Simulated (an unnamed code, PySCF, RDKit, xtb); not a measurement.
**Which structure has the formula CH5AlSe+?**

Given the formula CH5AlSe+ (charge +1, odd number of electrons) and nothing else, which arrangement of the atoms is the most stable in the gas at 600 K, and what are its properties?

Plan: many cheap relaxations first (GFN2-xTB), then density-functional screening, relaxation at PBE0-D3(BJ)/pcseg-1, vibrations and a final energy. The numbers are computed, not measured.

6 further runs of the same task are left out: 6 set aside as unsound or not needed.

## (1) Candidates

A program enumerates the bonding patterns with one Lewis structure each (two rings at most, one unusual centre or charged pair), with their diastereomers. O–O, O–halogen and N–halogen bonds and N–N–N chains are not drawn. That gives 6 candidates.

| label | SMILES | spin |
| --- | --- | --- |
| c134 | [CH3][Al][SeH2+] | doublet |
| c197 | [AlH2][CH][SeH2+] | doublet |
| c222 | [CH2][AlH][SeH2+] | doublet |
| c329 | C[SeH+][AlH] | doublet |
| c444 | [CH2][SeH+][AlH2] | doublet |
| c638 | [AlH][CH2][SeH2+] | doublet |

Candidates are built by distance geometry, with a force field where one applies, in up to four conformers (letters a to d). 10 starts with atoms placed at random are added, to find patterns that the rules miss.

## (2) Search with GFN2-xTB

All 22 starts are relaxed the same way. One of them, c442 (atoms placed at random), in full:

The input, start.xyz:

```xyz
8
c442
C      0.955920    -0.016770    -0.051730
Al    -1.692670     0.987140     1.384580
Se    -1.300390    -1.584800     0.643140
H     -0.969670    -2.057980    -0.561830
H      1.089810     1.490350    -0.161920
H      1.690650     0.136600     0.826330
H      0.127930    -0.600050    -0.948960
H      0.012980     1.222910     1.960750
```

Launch:

```console
$ xtb start.xyz --gfn 2 --opt --chrg 1 --uhf 1
```

Log (excerpt; [...] marks lines left out):

```text
* xtb version 6.7.1
[...]
          :  # basis functions                  29          :
[...]
          :  # electrons                        17          :
[...]
          :  Hamiltonian                  GFN2-xTB          :
[...]
          :  net charge                          1          :
          :  unpaired electrons                  1          :
[...]
   *** convergence criteria satisfied after 18 iterations ***
[...]
   *** GEOMETRY OPTIMIZATION CONVERGED AFTER 30 ITERATIONS ***
[...]
   *** convergence criteria satisfied after 3 iterations ***
[...]
         ::                     SUMMARY                     ::
         :::::::::::::::::::::::::::::::::::::::::::::::::::::
         :: total energy              -8.417575069657 Eh    ::
         :: gradient norm              0.000574212031 Eh/a0 ::
         :: HOMO-LUMO gap              2.224813026226 eV    ::
         ::.................................................::
         :: SCC energy                -8.485735355959 Eh    ::
         :: -> isotropic ES            0.114339934464 Eh    ::
         :: -> anisotropic ES         -0.003438579241 Eh    ::
         :: -> anisotropic XC          0.002042697121 Eh    ::
         :: -> dispersion             -0.003936438517 Eh    ::
         :: repulsion energy           0.068160286302 Eh    ::
         :: add. restraining           0.000000000000 Eh    ::
         :: total charge               1.000000000000 e     ::
         :::::::::::::::::::::::::::::::::::::::::::::::::::::
[...]
         9        1.0000           -0.5263596             -14.3230 (HOMO)
        10                         -0.4445992             -12.0982 (LUMO)
[...]
          | TOTAL ENERGY               -8.417575069657 Eh   |
          | GRADIENT NORM               0.000574212031 Eh/α |
          | HOMO-LUMO GAP               2.224813026226 eV   |
           -------------------------------------------------
[...]
```

## (3) Distinct minima at GFN2-xTB

22 of the 22 relaxations converged; 10 ended on a minimum already found. 12 distinct structures remain:

| label | start | SMILES after | spin | energy (kcal/mol) | note |
| --- | --- | --- | --- | --- | --- |
| c210 | random | [AlH][Se].[CH4] ‡ | doublet | 0.0 | loosely bound |
| c744 | random and drawn | [AlH2][CH2][SeH] ‡ | doublet | 38.6 |  |
| c134b | drawn | [CH3][Al].[SeH2] ‡ | doublet | 40.5 | loosely bound |
| c329b | drawn | C[SeH+][AlH] | doublet | 42.9 |  |
| c442 | random | C[SeH+][AlH] | doublet | 44.5 |  |
| c012 | random | [CH2][Al][SeH].[H][H] ‡ | doublet | 56.3 | loosely bound |
| c222b | drawn | [CH2][AlH][SeH2+] | doublet | 61.0 |  |
| c873 | random | [AlH2][CH][Se].[H][H] ‡ | doublet | 64.2 | loosely bound |
| c537 | random | [H][H][AlH2][CH][Se] ‡ | doublet | 64.9 |  |
| c638b | drawn | [CH2][AlH].[SeH2] ‡ | doublet | 65.8 | loosely bound |
| c197b | drawn | [AlH2][CH][SeH2+] | doublet | 79.6 |  |
| c450 | random | [AlH2][CH][SeH2+] | doublet | 80.8 |  |

‡ marks the bonded skeleton alone, with all bonds drawn single: no Lewis structure was assigned that passes a check against the bond lengths.

GFN2-xTB has no spin polarisation, so it can't rank spin states and is rough for open shells.

## (4) Screening with a density functional

A choice of the minima (the low ones first, few conformers of a pattern, up to a cap) and the lowest that fell apart get a single point at r2SCAN-D4/def2-SVP on the tight-binding geometry, and one at HF/STO-3G for comparison. The first, c210:

The input, input.yaml:

```yaml
basis:
  gaussian:
    orbitals: def2-SVP
crystal:
  periodic: [false, false, false]
  atoms:
    - {symbol: C, position_ang: [-0.616736, 0.966138, -0.419545]}
    - {symbol: Al, position_ang: [-0.242024, -1.476746, -0.897872]}
    - {symbol: Se, position_ang: [0.805127, -2.255757, -2.726398]}
    - {symbol: H, position_ang: [-0.948462, -1.750710, 0.414938]}
    - {symbol: H, position_ang: [-0.998197, 0.686048, -1.415799]}
    - {symbol: H, position_ang: [-0.651604, 2.055551, -0.365377]}
    - {symbol: H, position_ang: [0.438102, 0.676203, -0.280545]}
    - {symbol: H, position_ang: [-1.253917, 0.570013, 0.383529]}
scf:
  lower_state_search: "off"
hamiltonian:
  xc: {name: r2SCAN}
  dispersion: d4
total_charge: 1
magnetization:
  spin_polarized: true
  initial_magnetization: 1
```

Launch:

```console
$ dft run input.yaml --threads 2 --pin off --max-ram 4350MiB --events-out events.jsonl --progress --plain --runs-dir runs
```

Log (excerpt; [...] marks lines left out):

```text
Warning: RAYON_NUM_THREADS=2 ignored (pool sized by the plan → 2); use --threads N
Functional definition: r2SCAN
  name "r2SCAN"
[...]
987 factors; their error is unknown
[...]
mean field -73044.76187498 eV, -2684.3454873875 hartree, gradient 1.2e-6 eV, S^2 0.754637; 0 other end points of the search recorded, 0 dependent functions left out
reference -73044.76188670 eV, -2684.3454878183 hartree; 29, 28 occupied and 60, 61 virtual orbitals, 987 factors
Total energy: -73044.79068167 eV, -2684.3465460141 hartree
Checks for a lower state left out: stability, starts, cluster_reference, orbital_swaps, neighbouring_geometries, increment
```

Wall time 5.1 s (2 threads of Arm Neoverse V1, shared host).

Relative energies in kcal/mol, each column from its lowest structure that stays in one piece:

```
label              SMILES     spin  GFN2-xTB  HF/STO-3G  r2SCAN-D4/def2-SVP
 c210   [AlH][Se].[CH4] ‡  doublet       0.0        0.0                 0.0
c134b  [CH3][Al].[SeH2] ‡  doublet      40.5       16.7                 7.3
c329b        C[SeH+][AlH]  doublet      42.9       11.1                 9.5
 c744  [AlH2][CH2][SeH] ‡  doublet      38.6       34.8                25.4
```

‡ marks the bonded skeleton alone, with all bonds drawn single: no Lewis structure was assigned that passes a check against the bond lengths.

## (5) A second chance for lost patterns

Some ordinary bonding patterns rearranged or fell apart under GFN2-xTB. Their starts are relaxed at r2SCAN-D4/def2-SVP instead (label ending in r). The first, c134ar:

The input, input.yaml:

```yaml
crystal:
  periodic: [false, false, false]
  atoms:
    - {symbol: C, position_ang: [-1.704796, 0.409345, 0.984501]}
    - {symbol: Al, position_ang: [-1.730103, -1.427334, 1.602496]}
    - {symbol: Se, position_ang: [0.276145, -2.773086, 1.562914]}
    - {symbol: H, position_ang: [-2.405507, 0.599987, 0.141764]}
    - {symbol: H, position_ang: [-0.645188, 0.646590, 0.637826]}
    - {symbol: H, position_ang: [-2.012491, 1.108276, 1.841064]}
    - {symbol: H, position_ang: [1.067333, -1.621509, 2.194832]}
    - {symbol: H, position_ang: [0.569824, -2.276255, 0.142041]}
basis:
  gaussian:
    orbitals: def2-SVP
total_charge: 1
magnetization:
  spin_polarized: true
  initial_magnetization: 1
hamiltonian:
  xc: r2scan
  dispersion: d4
relax:
  f_tol: 0.01
```

Launch:

```console
$ dft run input.yaml --threads 2 --pin off --max-ram 4350MiB --events-out events.jsonl --progress --plain --runs-dir runs
```

Log (excerpt; [...] marks lines left out):

```text
Warning: RAYON_NUM_THREADS=2 ignored (pool sized by the plan → 2); use --threads N
[...]
[... 2 set-up lines as earlier in the session ...]
[...]
987 factors; their error is unknown
[...]
mean field -73044.57570763 eV, -2684.3386458636 hartree, gradient 5.9e-5 eV, S^2 0.752707; 0 other end points of the search recorded, 0 dependent functions left out
[...]
reference -73044.57572064 eV, -2684.3386463419 hartree; 29, 28 occupied and 60, 61 virtual orbitals, 987 factors
[...]
Atom 3 at    -2.413166     0.620492     0.148322 Å, force     0.000741    -0.001194    -0.000276 eV/Å
Atom 4 at    -0.695706     0.641659     0.669255 Å, force    -0.000303     0.001423    -0.000592 eV/Å
Atom 5 at    -1.998906     1.148992     1.794248 Å, force     0.001762    -0.001431    -0.000083 eV/Å
Atom 6 at     1.156663    -1.694986     2.145743 Å, force    -0.000247     0.000115     0.000469 eV/Å
Atom 7 at     0.696135    -2.320735     0.176311 Å, force    -0.000015    -0.000231    -0.000115 eV/Å
Dipole moment:    -0.322888     0.381065    -0.044793 e Å
```

It took 39 s on 2 threads of Arm Neoverse V1, shared host.

Energies at r2SCAN-D4/def2-SVP after that relaxation, from the lowest structure of the screen (which was not relaxed at this level):

```csv
label,SMILES,spin,energy (kcal/mol)
c134ar,[CH3][Al][SeH2+],doublet,-4.4
c638ar,[AlH][CH2][SeH2+],doublet,33.0
```

## (6) Relaxing the best candidates

4 candidates are relaxed at PBE0-D3(BJ)/pcseg-1 (chosen among the lowest in one piece). The first, c134ar:

The input, input.yaml:

```yaml
crystal:
  periodic: [false, false, false]
  atoms:
    - {symbol: C, position_ang: [-1.728519, 0.437157, 0.994744]}
    - {symbol: Al, position_ang: [-1.960194, -1.385666, 1.639467]}
    - {symbol: Se, position_ang: [0.358911, -2.780900, 1.539347]}
    - {symbol: H, position_ang: [-2.413166, 0.620492, 0.148322]}
    - {symbol: H, position_ang: [-0.695706, 0.641659, 0.669255]}
    - {symbol: H, position_ang: [-1.998906, 1.148992, 1.794248]}
    - {symbol: H, position_ang: [1.156663, -1.694986, 2.145743]}
    - {symbol: H, position_ang: [0.696135, -2.320735, 0.176311]}
basis:
  gaussian: {orbitals: pcseg-1.json}
total_charge: 1
magnetization: {spin_polarized: true, initial_magnetization: 1}
hamiltonian: {xc: {name: PBE0}, dispersion: d3bj}
relax: {f_tol: 0.003}
```

The basis set pcseg-1 is read from a file made from the Basis Set Exchange's data (not shown).

Launch:

```console
$ dft run input.yaml --threads 2 --pin off --max-ram 4350MiB --events-out events.jsonl --progress --plain --runs-dir runs
```

Log (excerpt; [...] marks lines left out):

```text
Warning: RAYON_NUM_THREADS=2 ignored (pool sized by the plan → 2); use --threads N
[...]
Functional definition: PBE0
  name "PBE0"
[...]
898 factors; integrals over basis functions are off by at most 3.4e-4 eV
[...]
mean field -73037.08197563 eV, -2684.0632562921 hartree, gradient 3.5e-5 eV, S^2 0.752935; 0 other end points of the search recorded, 0 dependent functions left out
[...]
Atom 3 at    -2.406214     0.620740     0.149967 Å, force     0.001261    -0.000329    -0.000040 eV/Å
Atom 4 at    -0.693840     0.619996     0.672257 Å, force    -0.000822     0.000800    -0.000449 eV/Å
Atom 5 at    -1.987700     1.145872     1.792160 Å, force     0.001846    -0.000068    -0.000281 eV/Å
Atom 6 at     1.154858    -1.684534     2.148805 Å, force    -0.001390     0.000888     0.000378 eV/Å
Atom 7 at     0.694296    -2.311680     0.170442 Å, force    -0.001088     0.000639     0.000203 eV/Å
Dipole moment:    -0.351146     0.375850    -0.036472 e Å
```

Run time: 18 s. Hardware: 2 threads of Arm Neoverse V1, shared host.

Energy change by step (eV): 0.0000, -0.0017, -0.0020, -0.0019, -0.0021.

After the run. Bond lengths: C1–Al2 1.954 Å, Al2–Se3 2.718 Å, C1–H4 1.099 Å, C1–H5 1.097 Å, C1–H6 1.099 Å, Se3–H7 1.480 Å, Se3–H8 1.480 Å. Angles: C1–Al2–Se3 110.5°, Al2–C1–H4 109.4°, Al2–C1–H5 112.0°, Al2–C1–H6 109.3°, Al2–Se3–H7 94.2°, Al2–Se3–H8 94.2°, H4–C1–H5 109.2°, H4–C1–H6 107.6°, H5–C1–H6 109.2°, H7–Se3–H8 91.8°.

## (7) Ranking at PBE0-D3(BJ)/pcseg-1

```csv
label,spin,r2SCAN-D4/def2-SVP (kcal/mol),"PBE0-D3(BJ)/pcseg-1, relaxed (kcal/mol)",time,note
c134b,doublet,7.3,0.0,2 min,rearranged to [CH3][Al][SeH2+]
c210,doublet,0.0,1.1,64 s,rearranged to [CH4][AlH][Se] ‡
c134ar,doublet,-4.4,1.8,18 s,
c329b,doublet,9.5,9.6,45 s,
```

‡ marks the bonded skeleton alone, with all bonds drawn single: no Lewis structure was assigned that passes a check against the bond lengths.

c134b: Bond lengths: C1–Al2 1.950 Å, Al2–Se3 2.673 Å, C1–H4 1.100 Å, C1–H5 1.097 Å, C1–H6 1.100 Å, Se3–H7 1.479 Å, Se3–H8 1.477 Å. Angles: C1–Al2–Se3 105.9°, Al2–C1–H4 109.6°, Al2–C1–H5 111.0°, Al2–C1–H6 110.1°, Al2–Se3–H7 95.4°, Al2–Se3–H8 96.4°, H4–C1–H5 108.7°, H4–C1–H6 108.8°, H5–C1–H6 108.6°, H7–Se3–H8 92.8°.

c210: Bond lengths: C1–Al2 2.332 Å, Al2–Se3 2.268 Å, Al2–H4 1.556 Å, C1–H5 1.112 Å, C1–H6 1.096 Å, C1–H7 1.112 Å, C1–H8 1.093 Å. Some angles: C1–Al2–Se3 108.5°, C1–Al2–H4 100.5°, Se3–Al2–H4 151.0°, Al2–C1–H5 62.3°, Al2–C1–H6 140.8°, Al2–C1–H7 62.3°, Al2–C1–H8 107.3°, H5–C1–H6 102.9°, H5–C1–H7 118.3°, H5–C1–H8 110.2°.

c134ar: Bond lengths: C1–Al2 1.954 Å, Al2–Se3 2.718 Å, C1–H4 1.099 Å, C1–H5 1.097 Å, C1–H6 1.099 Å, Se3–H7 1.480 Å, Se3–H8 1.480 Å. Angles: C1–Al2–Se3 110.5°, Al2–C1–H4 109.4°, Al2–C1–H5 112.0°, Al2–C1–H6 109.3°, Al2–Se3–H7 94.2°, Al2–Se3–H8 94.2°, H4–C1–H5 109.2°, H4–C1–H6 107.6°, H5–C1–H6 109.2°, H7–Se3–H8 91.8°.

c329b: Bond lengths: C1–Se3 1.967 Å, Al2–Se3 2.582 Å, C1–H4 1.092 Å, C1–H5 1.090 Å, C1–H6 1.093 Å, Se3–H7 1.480 Å, Al2–H8 1.591 Å. Angles: C1–Se3–Al2 102.6°, C1–Se3–H7 97.6°, Al2–Se3–H7 94.7°, Se3–C1–H4 106.5°, Se3–C1–H5 110.8°, Se3–C1–H6 105.7°, Se3–Al2–H8 105.6°, H4–C1–H5 111.7°, H4–C1–H6 110.3°, H5–C1–H6 111.5°.

## (8) Harmonic analysis of the finalists

The lowest few in one piece go on as finalists (c329b drops out). Harmonic vibrations at PBE0-D3(BJ)/pcseg-1 test each finalist and give the zero-point energy and the thermal terms. The first, c134b:

The input, input.yaml:

```yaml
crystal:
  periodic: [false, false, false]
  atoms:
    - {symbol: C, position_ang: [-1.721202, 0.642298, 0.996190]}
    - {symbol: Al, position_ang: [-0.177572, -0.187937, 0.142663]}
    - {symbol: Se, position_ang: [-0.064380, -2.681690, 1.099642]}
    - {symbol: H, position_ang: [-2.624592, 0.054293, 0.778165]}
    - {symbol: H, position_ang: [-1.871042, 1.665233, 0.629666]}
    - {symbol: H, position_ang: [-1.576139, 0.678264, 2.085557]}
    - {symbol: H, position_ang: [0.103684, -2.280468, 2.512963]}
    - {symbol: H, position_ang: [1.387986, -2.866860, 0.902981]}
basis:
  gaussian:
    orbitals: pcseg-1.json
total_charge: 1
magnetization:
  spin_polarized: true
  initial_magnetization: 1
scf:
  lower_state_search: "off"
phonons: {}
hamiltonian:
  xc: pbe0
  dispersion: d3bj
```

The basis set pcseg-1 is read from a file made from the Basis Set Exchange's data (not shown).

Launch:

```console
$ dft run input.yaml --threads 2 --pin off --max-ram 4350MiB --events-out events.jsonl --progress --plain --runs-dir runs
```

Log (excerpt; [...] marks lines left out):

```text
Warning: RAYON_NUM_THREADS=2 ignored (pool sized by the plan → 2); use --threads N
[... 2 set-up lines as earlier in the session ...]
[...]
894 factors; integrals over basis functions are off by at most 4.9e-4 eV
[...]
mean field -73037.16150572 eV, -2684.0661789691 hartree, gradient 3.6e-6 eV, S^2 0.752897; 0 other end points of the search recorded, 0 dependent functions left out
[...]
Atom 6 at     0.103684    -2.280468     2.512963 Å, force    -0.001031     0.000057     0.000059 eV/Å
Atom 7 at     1.387986    -2.866860     0.902981 Å, force     0.000340    -0.000790    -0.000921 eV/Å
Dipole moment:     0.258021     0.460981    -0.077309 e Å
Vibrations: 72.30 89.91 103.86 217.87 426.65 497.40 595.87 622.38 692.96 1056.82 1194.71 1406.70 1422.20 2412.71 2430.72 3046.98 3154.54 3178.38 cm⁻¹, zero-point energy 1.402443 eV
Checks for a lower state left out: stability, starts, cluster_reference, orbital_swaps, neighbouring_geometries, increment
```

Run time: 90 s. Hardware: 2 threads of Arm Neoverse V1, shared host.

## (9) c134ar is a saddle point: moving off it

The lowest mode of c134ar is imaginary, 80i cm⁻¹. The structure is pushed 0.25 Å along it and relaxed again.

The input, input.yaml:

```yaml
crystal:
  periodic: [false, false, false]
  atoms:
    - symbol: C
      position_ang: [-1.726858, 0.438819, 1.027451]
    - symbol: Al
      position_ang: [-1.982623, -1.397838, 1.618570]
    - symbol: Se
      position_ang: [0.366696, -2.764960, 1.542489]
    - symbol: H
      position_ang: [-2.456006, 0.671424, 0.235236]
    - symbol: H
      position_ang: [-0.700382, 0.601327, 0.617593]
    - symbol: H
      position_ang: [-1.893200, 1.129795, 1.856502]
    - symbol: H
      position_ang: [1.208813, -1.590557, 1.919729]
    - symbol: H
      position_ang: [0.568771, -2.502358, 0.084843]
basis:
  gaussian:
    orbitals: pcseg-1.json
total_charge: 1
magnetization:
  spin_polarized: true
  initial_magnetization: 1
hamiltonian:
  xc: pbe0
  dispersion: d3bj
relax:
  f_tol: 0.003
```

The basis set pcseg-1 is read from a file made from the Basis Set Exchange's data (not shown).

Launch:

```console
$ dft run input.yaml --threads 2 --pin off --max-ram 4350MiB --events-out events.jsonl --progress --plain --runs-dir runs
```

Log (excerpt; [...] marks lines left out):

```text
Warning: RAYON_NUM_THREADS=2 ignored (pool sized by the plan → 2); use --threads N
[...]
[... 2 set-up lines as earlier in the session ...]
[...]
897 factors; integrals over basis functions are off by at most 3.3e-4 eV
[...]
mean field -73037.07356425 eV, -2684.0629471795 hartree, gradient 7.9e-5 eV, S^2 0.752973; 0 other end points of the search recorded, 0 dependent functions left out
[...]
Atom 3 at    -2.702031     1.009702     0.615107 Å, force     0.000714    -0.000675     0.000562 eV/Å
Atom 4 at    -0.919695     1.042961     0.657419 Å, force    -0.000366    -0.000303     0.000647 eV/Å
Atom 5 at    -1.842891     0.647918     2.137224 Å, force    -0.000412    -0.000479    -0.000102 eV/Å
Atom 6 at     1.373803    -1.471733     1.131428 Å, force     0.001759    -0.001337    -0.000445 eV/Å
Atom 7 at     0.633792    -3.468735     0.900607 Å, force     0.000737     0.000705    -0.001724 eV/Å
Dipole moment:    -0.261241     0.058182    -0.462524 e Å
```

Run time: 81 s. Hardware: 2 threads of Arm Neoverse V1, shared host.

The energy changes by -1.80 kcal/mol.

## (10) Thermal terms of the finalists

At 600 K and 1 atm, ideal gas, rigid rotor and harmonic oscillator:

| label | SMILES | spin | point group | lowest mode (cm⁻¹) | zero-point (kcal/mol) | G − E (kcal/mol) |
| --- | --- | --- | --- | --- | --- | --- |
| c134b | [CH3][Al][SeH2+] | doublet | C1 | 72 | 32.3 | -17.0 |
| c210 | [CH4][AlH][Se] ‡ | doublet | Cs | 102 | 34.2 | -12.6 |

Chiral structures get −RT ln 2 for their mirror image.

‡ marks the bonded skeleton alone, with all bonds drawn single: no Lewis structure was assigned that passes a check against the bond lengths.

## (11) The final energy

Each finalist gets a single point at CCSD(T)/def2-SVP + MP2/def2-TZVPP - MP2/def2-SVP.

c134b, CCSD(T)/def2-SVP:

The input, input.yaml:

```yaml
crystal:
  periodic: [false, false, false]
  atoms:
    - {symbol: C, position_ang: [-1.721202, 0.642298, 0.996190]}
    - {symbol: Al, position_ang: [-0.177572, -0.187937, 0.142663]}
    - {symbol: Se, position_ang: [-0.064380, -2.681690, 1.099642]}
    - {symbol: H, position_ang: [-2.624592, 0.054293, 0.778165]}
    - {symbol: H, position_ang: [-1.871042, 1.665233, 0.629666]}
    - {symbol: H, position_ang: [-1.576139, 0.678264, 2.085557]}
    - {symbol: H, position_ang: [0.103684, -2.280468, 2.512963]}
    - {symbol: H, position_ang: [1.387986, -2.866860, 0.902981]}
basis:
  gaussian:
    orbitals: def2-SVP
total_charge: 1
magnetization:
  spin_polarized: true
  initial_magnetization: 1
correlation:
  method: ccsd_t
  frozen_orbitals: {Se: 9, C: 1, H: 0, Al: 5}
scf:
  omitted_lower_state_checks: [cluster_reference]
```

Launch:

```console
$ dft run input.yaml --threads 2 --pin off --max-ram 4350MiB --events-out events.jsonl --progress --plain --runs-dir runs
```

Log (excerpt; [...] marks lines left out):

```text
Warning: RAYON_NUM_THREADS=2 ignored (pool sized by the plan → 2); use --threads N
Functional definition: HF
  name "HF"
[...]
873 factors; integrals over basis functions are off by at most 1.3e-3 eV
[...]
mean field -72977.86249545 eV, -2681.8869805360 hartree, gradient 2.5e-6 eV, S^2 0.758445; 0 other end points of the search recorded, 0 dependent functions left out
15 core orbitals not correlated: weight in the atoms' cores, before any rotation towards them, 1.000 or more for the frozen orbitals, at most 0.000 for the correlated occupied ones
reference -72977.86249545 eV, -2681.8869805360 hartree; 14, 13 occupied and 60, 61 virtual orbitals, 873 factors
second order -11.64184513 eV of doubles, -0.00000000 eV of singles
cycle   1  -12.16743432 eV  change   -5.3e-1 eV  update   7.6e-2
[...]
cycle  10  -12.58080906 eV  change    3.6e-6 eV  update   2.9e-5
perturbative correction -0.33850605 eV, -0.0124398677 hartree
Total energy: -72990.78181056 eV, -2682.3617566092 hartree
Checks for a lower state left out: cluster_reference
```

Wall time 12 s (2 threads of Arm Neoverse V1, shared host); peak memory 0.54 GiB.

[end of part 1 of 2]
